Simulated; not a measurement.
**CH8GeN2: vertical spin-state energies, by script**

The task is vertical spin-state energies, for CH8GeN2. SMILES: NC[NH][GeH3].

Computed with an electronic-structure code, driven from Python. Level of theory: MP2/cc-pVDZ.

## 1. The system

Bond lengths: N1–C2 1.406 Å, C2–N3 1.437 Å, N3–Ge4 1.931 Å, N1–H5 1.109 Å, N1–H6 1.054 Å, C2–H7 1.135 Å, C2–H8 1.085 Å, N3–H9 1.038 Å, Ge4–H10 1.575 Å, Ge4–H11 1.475 Å, Ge4–H12 1.542 Å. Angles (14 of 18 angles, heavy atoms first): N1–C2–N3 107.6°, C2–N3–Ge4 109.6°, N1–C2–H7 110.1°, N1–C2–H8 111.7°, N3–C2–H7 109.6°, N3–C2–H8 110.0°, C2–N1–H5 107.2°, C2–N1–H6 112.5°, C2–N3–H9 111.6°, Ge4–N3–H9 109.1°, N3–Ge4–H10 104.5°, N3–Ge4–H11 109.8°, N3–Ge4–H12 108.7°, H7–C2–H8 107.8°.

No structure file is read: the coordinates are typed or built in the script.

## 2. The script

File spin.py:

```python
'''Vertical spin-state energies of CH8GeN2.'''

from dataclasses import dataclass

import dft as az


@dataclass
class RunConfig:
    basis: str = 'cc-pVDZ'
    method: str = 'mp2'


cfg = RunConfig()

GEOMETRY = '''
N    -1.42830    1.46060    0.45600
C    -0.56060    0.59340   -0.23060
N     0.08320   -0.24130    0.74620
Ge    1.38390   -1.37190   -0.12540
H    -1.95060    2.07210   -0.30700
H    -0.91110    2.18430    1.02120
H     0.22150    1.19100   -0.79580
H    -1.09270   -0.02020   -0.95010
H    -0.60040   -0.83770    1.25040
H     0.53970   -2.24760   -1.12590
H     2.37330   -0.53980   -0.83600
H     2.01900   -2.29800    0.93110
'''

system = az.Crystal.molecule()
for line in GEOMETRY.strip().splitlines():
    symbol, *xyz = line.split()
    system = system.atom(symbol, [float(v) for v in xyz])

calculation = system.calculation()
calculation = calculation.basis(gaussian=cfg.basis).correlation(cfg.method)
found = {}
for unpaired in [0, 2]:
    summary = calculation.spin('collinear', total=unpaired).run(threads=1, backend='cpu').report
    s = unpaired / 2
    found[unpaired] = summary['free_energy_ev']
    print(f'2S+1 = {unpaired + 1}: E = {found[unpaired]:.5f} eV, <S^2> = {abs(summary["mean_field"]["state"]["spin_squared"]):.3f} (pure state {s * (s + 1):.2f})')
lowest = min(found, key=found.get)
for unpaired, e in found.items():
    print(f'multiplicity {unpaired + 1}: {96.485332 * (e - found[lowest]):.1f} kJ/mol above the lowest')
```

## 3. The run

On the command line:

```
$ python spin.py
```

The program printed:

```text
2S+1 = 1: E = -60609.12958 eV, <S^2> = 0.000 (pure state 0.00)
2S+1 = 3: E = -60603.17167 eV, <S^2> = 2.018 (pure state 2.00)
multiplicity 1: 0.0 kJ/mol above the lowest
multiplicity 3: 574.9 kJ/mol above the lowest
```

Wall time 16 s (1 thread of Intel Xeon Platinum 8259CL at 2.50GHz (Skylake/Cascade Lake), shared host); peak memory 0.45 GiB.

Lines on the test bed's own set-up are left out of the output.

## 4. Run by run

From the records of these 2 runs:

```csv
run,2S+1,energy from run 1 (eV),<S²>,iterations in all,CPU time (s)
1,1,0.0000,0.00,12,4.4
2,3,5.9579,2.02,52,11
```

## 5. Outcome

| quantity | value |
| --- | --- |
| runs compared | 2 |
| lowest | run 1 (2S+1 = 1) |
| next above it by | 5.958 eV |

In order: multiplicity 1 (+0.00 eV) and multiplicity 3 (+5.96 eV), all at the one geometry. The geometry is a force-field or estimated start, not a minimum of this method, and the basis set is short of its limit. All parts are taken at fixed geometry, without zero-point energy.
